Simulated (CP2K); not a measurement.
**InF (SMILES [F][In]) at Pade/SZV-MOLOPT-SR-GTH (core potential)**

Aim: the energy change on altering one bond length of InF at Pade/SZV-MOLOPT-SR-GTH (core potential), from 2 runs. 

Program for the calculation: CP2K 2026.2.

4 further runs of the same task are left out: 1 that didn't finish, 3 set aside as unsound or not needed.

### Step 1. The system as given

The species is InF (2 atoms), meant as a singlet with charge 0. SMILES: `[F][In]`. The coordinates come from a PBE0-D4/def2-TZVP relaxation.

Bond lengths: F1–In2 1.994 Å.

### Step 2. A single-point energy at Pade/SZV-MOLOPT-SR-GTH (core potential)

File mol.inp:

```
&GLOBAL
 PROJECT_NAME mol
 RUN_TYPE ENERGY
 PRINT_LEVEL MEDIUM
&END GLOBAL

&FORCE_EVAL
 METHOD Quickstep
 &DFT
  BASIS_SET_FILE_NAME BASIS_MOLOPT
  POTENTIAL_FILE_NAME GTH_POTENTIALS
  CHARGE 0
  MULTIPLICITY 1
  ! Quickstep
  &QS
   METHOD GPW
   EPS_DEFAULT 1.0E-10
  &END QS
  &MGRID
   CUTOFF 400
   REL_CUTOFF 50
   NGRIDS 4
  &END MGRID
  &POISSON
   PERIODIC NONE
   POISSON_SOLVER MULTIPOLE
  &END POISSON
  ! self-consistent field
  &SCF
   SCF_GUESS ATOMIC
   EPS_SCF 1.0E-06
   MAX_SCF 80
   ADDED_MOS 5
   &DIAGONALIZATION
    ALGORITHM STANDARD
   &END DIAGONALIZATION
   &MIXING
    METHOD PULAY_MIXING
    ALPHA 0.2
    NBUFFER 4
   &END MIXING
  &END SCF
  ! exchange and correlation
  &XC
   &XC_FUNCTIONAL PADE
   &END XC_FUNCTIONAL
  &END XC
  ! extra output
  &PRINT
   &MOMENTS
    PERIODIC F
    REFERENCE COM
    MAX_MOMENT 1
   &END MOMENTS
   &MO ON
    ENERGIES T
    OCCUPATION_NUMBERS T
    NDIGITS 6
    &EACH
     QS_SCF 0
    &END EACH
    ADD_LAST NUMERIC
   &END MO
   &HIRSHFELD OFF
   &END HIRSHFELD
  &END PRINT
 &END DFT
 &SUBSYS
  &CELL
   ABC [angstrom] 7 7 9
   PERIODIC NONE
  &END CELL
  &COORD
   F      0.000000     0.000000     0.015910
   In     0.000000     0.000000     2.009580
  &END COORD
  &TOPOLOGY
   &CENTER_COORDINATES
   &END CENTER_COORDINATES
  &END TOPOLOGY
  &KIND F
   BASIS_SET SZV-MOLOPT-SR-GTH-q7
   POTENTIAL GTH-PADE-q7
  &END KIND
  &KIND In
   BASIS_SET SZV-MOLOPT-SR-GTH-q13
   POTENTIAL GTH-PADE-q13
  &END KIND
 &END SUBSYS
&END FORCE_EVAL
```

On the command line:

```
$ OMP_NUM_THREADS=1 cp2k.psmp -i mol.inp > mol.out 2>&1
```

Standard output:

```text
CP2K| version string:                                       CP2K version 2026.2
[...]
 GLOBAL| Method name                                                        CP2K
[...]
 GLOBAL| Run type                                                         ENERGY
[...]
 *** WARNING in qs_environment.F:2210 :: More added MOs requested than     ***
 *** available. The full set of unoccupied MOs will be used. Use           ***
 *** 'ADDED_MOS -1' to always use all available MOs and to get rid of this ***
[...]
 DFT| Spin restricted Kohn-Sham (RKS) calculation                            RKS
 DFT| Multiplicity                                                             1
[...]
 DFT| Charge                                                                   0
[...]
 FUNCTIONAL| PADE:
 QS| Method:                                                                 GPW
[...]
 QS| Density cutoff [a.u.]:                                                200.0
[...]
 QS| Relative density cutoff [a.u.]:                                        25.0
[...]
                             - Atoms:                                          2
[...]
                             - Spherical basis functions:                     13
[...]
 Number of electrons:                                                         20
[...]
     1 NoMix/Diag. 0.20E+00    0.2     0.32822489       -80.4181029164 -8.04E+01
[...]
    15 Pulay/Diag. 0.20E+00    0.3     0.00000014       -80.5144506664 -2.02E-07
  *** SCF run converged in    15 steps ***
[...]
  Overlap energy of the core charge distribution:               0.00000000120083
  Self energy of the core charge distribution:               -153.20537700225546
  Core Hamiltonian energy:                                     46.48679748283257
  Hartree energy:                                              38.08938949016637
  Exchange-correlation energy:                                -11.88526063830026
  Total energy:                                               -80.51445066635594
[...]
                     Mulliken Population Analysis
 #  Atom  Element  Kind  Atomic population                           Net charge
       1     F        1          7.460119                             -0.460119
       2     In       2         12.539881                              0.460119
 # Total charge                             20.000000                  0.000000
[...]
  Dipole moment [Debye]
    X= -0.9098881E-09 Y= -0.9098942E-09 Z=  0.1977015E+01  Total=      1.9770155
 ENERGY| Total FORCE_EVAL ( QS ) energy [hartree]            -80.514450666355941
[...]
```

Run time: 6.3 s. Hardware: 1 thread of Intel Xeon Platinum 8488C (Sapphire Rapids), shared host; peak memory 0.65 GiB.

### Step 3. The distorted shape

File calc.inp:

```
&GLOBAL
  PROJECT_NAME calc
  RUN_TYPE ENERGY
  PRINT_LEVEL MEDIUM
&END

&FORCE_EVAL
  METHOD QS
  &DFT
    BASIS_SET_FILE_NAME BASIS_MOLOPT
    POTENTIAL_FILE_NAME GTH_POTENTIALS
    CHARGE 0
    MULTIPLICITY 1
    &QS
      METHOD GPW
      EPS_DEFAULT 1.0E-10
    &END
    &MGRID
      CUTOFF 400
      REL_CUTOFF 50
      NGRIDS 4
    &END
    &POISSON
      PERIODIC NONE
      POISSON_SOLVER MULTIPOLE
    &END
    &SCF
      SCF_GUESS ATOMIC
      EPS_SCF 1.0E-06
      MAX_SCF 80
      ADDED_MOS 10
      &DIAGONALIZATION
        ALGORITHM STANDARD
      &END
      &MIXING
        METHOD PULAY_MIXING
        ALPHA 0.3
        NBUFFER 8
      &END
    &END
    &XC
      &XC_FUNCTIONAL PADE
      &END
    &END
    &PRINT
      &MOMENTS
        PERIODIC F
        REFERENCE COM
        MAX_MOMENT 1
      &END
      &MO ON
        ENERGIES T
        OCCUPATION_NUMBERS T
        NDIGITS 6
        &EACH
          QS_SCF 0
        &END
        ADD_LAST NUMERIC
      &END
      &HIRSHFELD OFF
      &END
    &END
  &END
  &SUBSYS
    &CELL
      ABC [angstrom] 7 7 9.6
      PERIODIC NONE
    &END
    &COORD
      UNIT bohr
      F      0.0000000     0.0000000    -1.1002363
      In     0.0000000     0.0000000     3.7975558
    &END
    &TOPOLOGY
      &CENTER_COORDINATES
      &END
    &END
    &KIND F
      BASIS_SET SZV-MOLOPT-SR-GTH-q7
      POTENTIAL GTH-PADE-q7
    &END
    &KIND In
      BASIS_SET SZV-MOLOPT-SR-GTH-q13
      POTENTIAL GTH-PADE-q13
    &END
  &END
&END
```

On the command line:

```
$ OMP_NUM_THREADS=1 cp2k.psmp calc.inp > calc.out
```

Standard output:

```text
CP2K| version string:                                       CP2K version 2026.2
[...]
 GLOBAL| Method name                                                        CP2K
[...]
 GLOBAL| Run type                                                         ENERGY
[...]
 *** WARNING in qs_environment.F:2210 :: More added MOs requested than     ***
 *** available. The full set of unoccupied MOs will be used. Use           ***
 *** 'ADDED_MOS -1' to always use all available MOs and to get rid of this ***
[...]
 DFT| Spin restricted Kohn-Sham (RKS) calculation                            RKS
 DFT| Multiplicity                                                             1
[...]
 DFT| Charge                                                                   0
[...]
 FUNCTIONAL| PADE:
 QS| Method:                                                                 GPW
[...]
 QS| Density cutoff [a.u.]:                                                200.0
[...]
 QS| Relative density cutoff [a.u.]:                                        25.0
[...]
                             - Atoms:                                          2
[...]
                             - Spherical basis functions:                     13
[...]
 Number of electrons:                                                         20
[...]
     1 NoMix/Diag. 0.30E+00    0.2     0.33215922       -80.3273965245 -8.03E+01
[...]
    20 Pulay/Diag. 0.30E+00    0.3     0.00000063       -80.4796427864 -2.45E-05
  *** SCF run converged in    20 steps ***
[...]
  Overlap energy of the core charge distribution:               0.00000000000000
  Self energy of the core charge distribution:               -153.20537700225546
  Core Hamiltonian energy:                                     46.30101391648735
  Hartree energy:                                              38.23548742782724
  Exchange-correlation energy:                                -11.81076712848503
  Total energy:                                               -80.47964278642590
[...]
                     Mulliken Population Analysis
 #  Atom  Element  Kind  Atomic population                           Net charge
       1     F        1          7.432502                             -0.432502
       2     In       2         12.567498                              0.432502
 # Total charge                             20.000000                 -0.000000
[...]
  Dipole moment [Debye]
    X=  0.2512954E-08 Y=  0.2512948E-08 Z=  0.4321077E+01  Total=      4.3210772
 ENERGY| Total FORCE_EVAL ( QS ) energy [hartree]            -80.479642786425899
[...]
```

Wall time 8.1 s (1 thread of Intel Xeon Platinum 8488C (Sapphire Rapids), shared host); peak memory 0.77 GiB.

### Step 4. What came out

At Pade/SZV-MOLOPT-SR-GTH (core potential):

```
                                                          quantity         value
                                         first shape: total energy  -80.51445 Eh
                                        first shape: dipole moment        1.98 D
                                          first shape: HOMO energy      -5.68 eV
                                          first shape: LUMO energy      -1.86 eV
                                        first shape: HOMO–LUMO gap       3.83 eV
                                     distorted shape: total energy  -80.47964 Eh
                                    distorted shape: dipole moment        4.32 D
                                      distorted shape: HOMO energy      -4.84 eV
                                      distorted shape: LUMO energy      -2.56 eV
                                    distorted shape: HOMO–LUMO gap       2.29 eV
energy change with the F1–In2 bond stretched from 1.994 to 2.592 Å      0.947 eV
```

In words: With the F1–In2 bond stretched from 1.994 to 2.592 Å the energy rises by 0.95 eV (91.4 kJ/mol). The first shape isn't relaxed at this level, so the change isn't measured from a minimum. The minimal basis adds a large error of its own.
